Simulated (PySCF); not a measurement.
# C5H9FO3: a tour of settings, part 2 of 2

PySCF 2.14.0. Atoms count from 0.

### Step 6. Shielding tensors: PBE0/pcseg-1

What the job is given:

```
{"job": {"kind": "nmr", "xc": "PBE0", "basis": "pcseg-1", "pop": true}, "charge": 0, "multiplicity": 1}
C      2.568649     0.506069     0.051684
O      1.308273     0.268416     0.647219
C      0.638251    -0.836312     0.121431
O      0.151005    -0.586836    -1.155543
C     -0.852982     0.420644    -1.165516
C     -1.994339     0.032765    -0.226931
C     -1.371314    -0.265058     1.134296
F     -2.295921    -0.808594     1.970580
O     -0.347665    -1.221639     1.012784
H      3.237806    -0.344124     0.216563
H      2.467890     0.681343    -1.023150
H      2.966561     1.392174     0.539993
H      1.313382    -1.701547     0.020515
H     -0.417036     1.377929    -0.850252
H     -1.184245     0.490718    -2.201981
H     -2.728680     0.831908    -0.143492
H     -2.478238    -0.877963    -0.584260
H     -0.990155     0.646424     1.624403
```

Level: GIAO PBE0/pcseg-1 NMR shielding, non-relativistic, gas phase.

Output:

```text
coarse grid: 15360 points
cycle   1  E = -520.5344887772  dE =  1.494e+00  |g| = 8.955e-01  |ddm| = 4.124e+00
cycle   2  E = -520.4186401345  dE =  1.158e-01  |g| = 1.222e+00  |ddm| = 1.478e+00
cycle   3  E = -520.6807756011  dE = -2.621e-01  |g| = 7.042e-02  |ddm| = 8.872e-01
cycle   4  E = -520.6815378062  dE = -7.622e-04  |g| = 3.396e-02  |ddm| = 7.395e-02
cycle   5  E = -520.6817886431  dE = -2.508e-04  |g| = 6.309e-03  |ddm| = 3.299e-02
cycle   6  E = -520.6817948649  dE = -6.222e-06  |g| = 2.541e-03  |ddm| = 6.068e-03
final grid: 149616 points
cycle   7  E = -520.7753637459  dE = -3.617e-05  |g| = 1.384e-02  |ddm| = 3.412e-02
cycle   8  E = -520.7753302421  dE =  3.350e-05  |g| = 1.957e-02  |ddm| = 2.253e-02
cycle   9  E = -520.7754005361  dE = -7.029e-05  |g| = 8.831e-04  |ddm| = 1.326e-02
cycle  10  E = -520.7754007042  dE = -1.681e-07  |g| = 2.208e-04  |ddm| = 9.996e-04
cycle  11  E = -520.7754007119  dE = -7.711e-09  |g| = 9.469e-05  |ddm| = 2.210e-04
cycle  12  E = -520.7754007135  dE = -1.550e-09  |g| = 2.663e-05  |ddm| = 9.331e-05
cycle  13  E = -520.7754007136  dE = -1.376e-10  |g| = 4.642e-06  |ddm| = 2.525e-05
converged SCF energy = -520.7754007136

GIAO shielding tensors (ppm)
atom      isotropic    diamagn.    paramagn.     s11        s22        s33       span
  0 C      140.371     242.847    -102.476    109.332    118.389    193.392     84.059
  1 O      270.997     402.283    -131.285    213.204    280.296    319.491    106.287
  2 C       79.909     241.112    -161.203     61.470     80.651     97.605     36.136
  3 O      263.025     400.008    -136.984    218.537    258.450    312.087     93.550
  4 C      136.324     245.320    -108.996    103.615    126.756    178.600     74.985
  5 C      160.637     250.873     -90.236    153.875    159.872    168.164     14.288
  6 C       86.127     240.791    -154.664     64.302     80.045    114.035     49.732
  7 F      338.999     469.210    -130.211    261.687    370.247    385.063    123.376
  8 O      206.711     400.255    -193.544    159.388    187.649    273.096    113.708
  9 H       28.526      27.961       0.565     24.386     26.041     35.150     10.764
 10 H       28.243      29.334      -1.091     23.444     26.831     34.454     11.010
 11 H       28.008      28.211      -0.203     24.003     25.590     34.432     10.429
 12 H       26.411      29.724      -3.313     23.618     24.752     30.863      7.246
 13 H       27.588      31.126      -3.538     23.320     27.305     32.140      8.820
 14 H       27.959      29.376      -1.418     23.116     26.804     33.956     10.840
 15 H       30.254      29.373       0.880     26.880     27.729     36.151      9.270
 16 H       29.740      29.441       0.299     26.531     28.055     34.635      8.104
 17 H       25.783      29.871      -4.087     21.850     27.236     28.264      6.414
```

Wall time 34 s (1 thread of Intel Xeon Platinum 8259CL at 2.50GHz, shared host); peak memory 0.76 GiB.

The references, computed at this level on geometries of the same kind, shield at (ppm): ¹H TMS 31.87, ¹³C TMS 197.0, ¹⁹F CFCl3 181.7, ¹⁷O H2O 339.5. Their shielding less the atom's gives the shift. The references are single molecules in the gas phase, so shifts against H2O, NH3, PH3, H3PO4 or CFCl3 are not on the usual liquid scales and can be off by tens of ppm. Atoms listed in one row are averaged.

```
       atoms                                      environment  σ (ppm)  δ (ppm)
          C2                 sp3 carbon bearing three oxygens     79.9    117.1
          C6                         sp3 CH bonded to F and O     86.1    110.8
          C4                              sp3 CH2 bonded to O    136.3     60.6
          C0                        methyl carbon bonded to O    140.4     56.6
          C5                                sp3 CH2 in a ring    160.6     36.3
         H17          hydrogen on an sp3 CH bonded to F and O    25.78     6.09
         H12  hydrogen on an sp3 carbon bearing three oxygens    26.41     5.46
         H13               hydrogen on an sp3 CH2 bonded to O    27.59     4.28
         H14               hydrogen on an sp3 CH2 bonded to O    27.96     3.91
H9, H10, H11          hydrogen on a methyl carbon bonded to O    28.26     3.61
         H16                 hydrogen on an sp3 CH2 in a ring    29.74     2.13
         H15                 hydrogen on an sp3 CH2 in a ring    30.25     1.62
          O8                                     ether oxygen    206.7    132.8
          O3                                     ether oxygen    263.0     76.5
          O1                                     ether oxygen    271.0     68.5
          F7                        fluorine on an sp3 carbon    339.0   -157.3
```

The run also stored atomic charges by several schemes (e):

```
atoms  Mulliken    IAO  Hirshfeld  ESP fit
   C0     -0.01  -0.21      -0.04    -0.20
   O1     -0.56  -0.41      -0.15    -0.32
   C2      0.65   0.42       0.17     0.42
   O3     -0.54  -0.41      -0.15    -0.45
   C4      0.04  -0.07       0.00     0.24
   C5     -0.24  -0.31      -0.09    -0.33
   C6      0.45   0.36       0.12     0.59
   F7     -0.32  -0.31      -0.11    -0.28
   O8     -0.53  -0.38      -0.15    -0.45
```

Mayer bond orders: C0–O1 0.90, O1–C2 0.92, C2–O3 0.98, O3–C4 0.89, C4–C5 1.03, C5–C6 1.02, C6–F7 0.93, C6–O8 0.90, O8–C2 0.99.

Ring of atoms C2, O3, C4, C5, C6, O8: NICS(0) -3.8, NICS(1) -2.1, NICS(1)zz 1.5 ppm (means of both faces).

### Step 7. Comparing the runs: electronic excitations

Excitations and ground-state properties, with basis size and wall time:

```
                            run  lowest singlet (eV)  brightest (eV)      f  gap (eV)  α (Å³)  μ (D)  functions  time
                    PBE0/STO-3G                10.64           10.83  0.011     12.46    5.06   1.89         54  11 s
BLYP/3-21G in dimethylsulfoxide                 7.93            8.86  0.054      7.85   10.40   3.35         99  46 s
```

### Step 8. Outcome

What follows sums up all 2 parts.

| quantity | value |
| --- | --- |
| lowest singlet (PBE0/STO-3G) | 10.64 eV (117 nm), f = 0.004 |
| brightest single state of those computed | state 2, 10.83 eV, f = 0.011 |
| lowest triplet | 9.47 eV |
| largest coupling of the table (PW91/pcseg-1) | ¹J(C,F) C6–F7, -241.1 Hz |
| ¹³C shifts against TMS (PBE0/pcseg-1) | 117.1, 110.8, 60.6, 56.6, 36.3 ppm |
| ¹H shifts against TMS (PBE0/pcseg-1, means over atoms taken as alike) | 6.09, 5.46, 4.28, 3.91, 3.61, 2.13, 1.62 ppm |
| ¹⁷O shifts against H2O (PBE0/pcseg-1) | 132.8, 76.5, 68.5 ppm |
| ¹⁹F shifts against CFCl3 (PBE0/pcseg-1) | -157.3 ppm |
| range of the lowest singlet | 7.93 to 10.64 eV |
| property runs in this session | 5, of which 1 failed and 1 gave unsound results |

In words: Single values in the summary come from the first run of each kind that ended normally (PBE0/STO-3G; PBE0/pcseg-1; PW91/pcseg-1), which need not be the best level. A minimal basis gives no usable values, so read them as a test of settings alone. The lowest singlet, at 10.64 eV, is HOMO→LUMO 0.83 and is weak; of the 3 states computed, the strongest absorption comes from state 2 at 10.83 eV. The lowest triplet lies 1.18 eV below the lowest singlet (triplets in Tamm-Dancoff, singlets in full TDDFT). States above −ε(HOMO) lie where TDDFT describes them poorly and they hang on the basis; the brightest is among them. The basis of PBE0/STO-3G has no diffuse functions, so Rydberg states are missing and the high states are unreliable. Of the pairs tabulated at PW91/pcseg-1, C6–F7 couples most strongly (-241.1 Hz; Fermi contact -253.9 Hz). Couplings across rotatable bonds belong to this one conformer; where others are populated, the observed values are averages. At PBE0/pcseg-1: The largest span, 123 ppm, is at F7, where the paramagnetic term is -130 ppm. The lowest singlet runs from 7.93 eV (BLYP/3-21G in dimethylsulfoxide) to 10.64 eV (PBE0/STO-3G), while the orbital gap spans 7.85 to 12.46 eV. A minimal basis can't describe excited states, so its value is no measure of the functional. The lowest state need not be the same one in every run. The runs solved for a few states only, so the brightest column depends on that window. Couplings from bases without tight functions are rough.
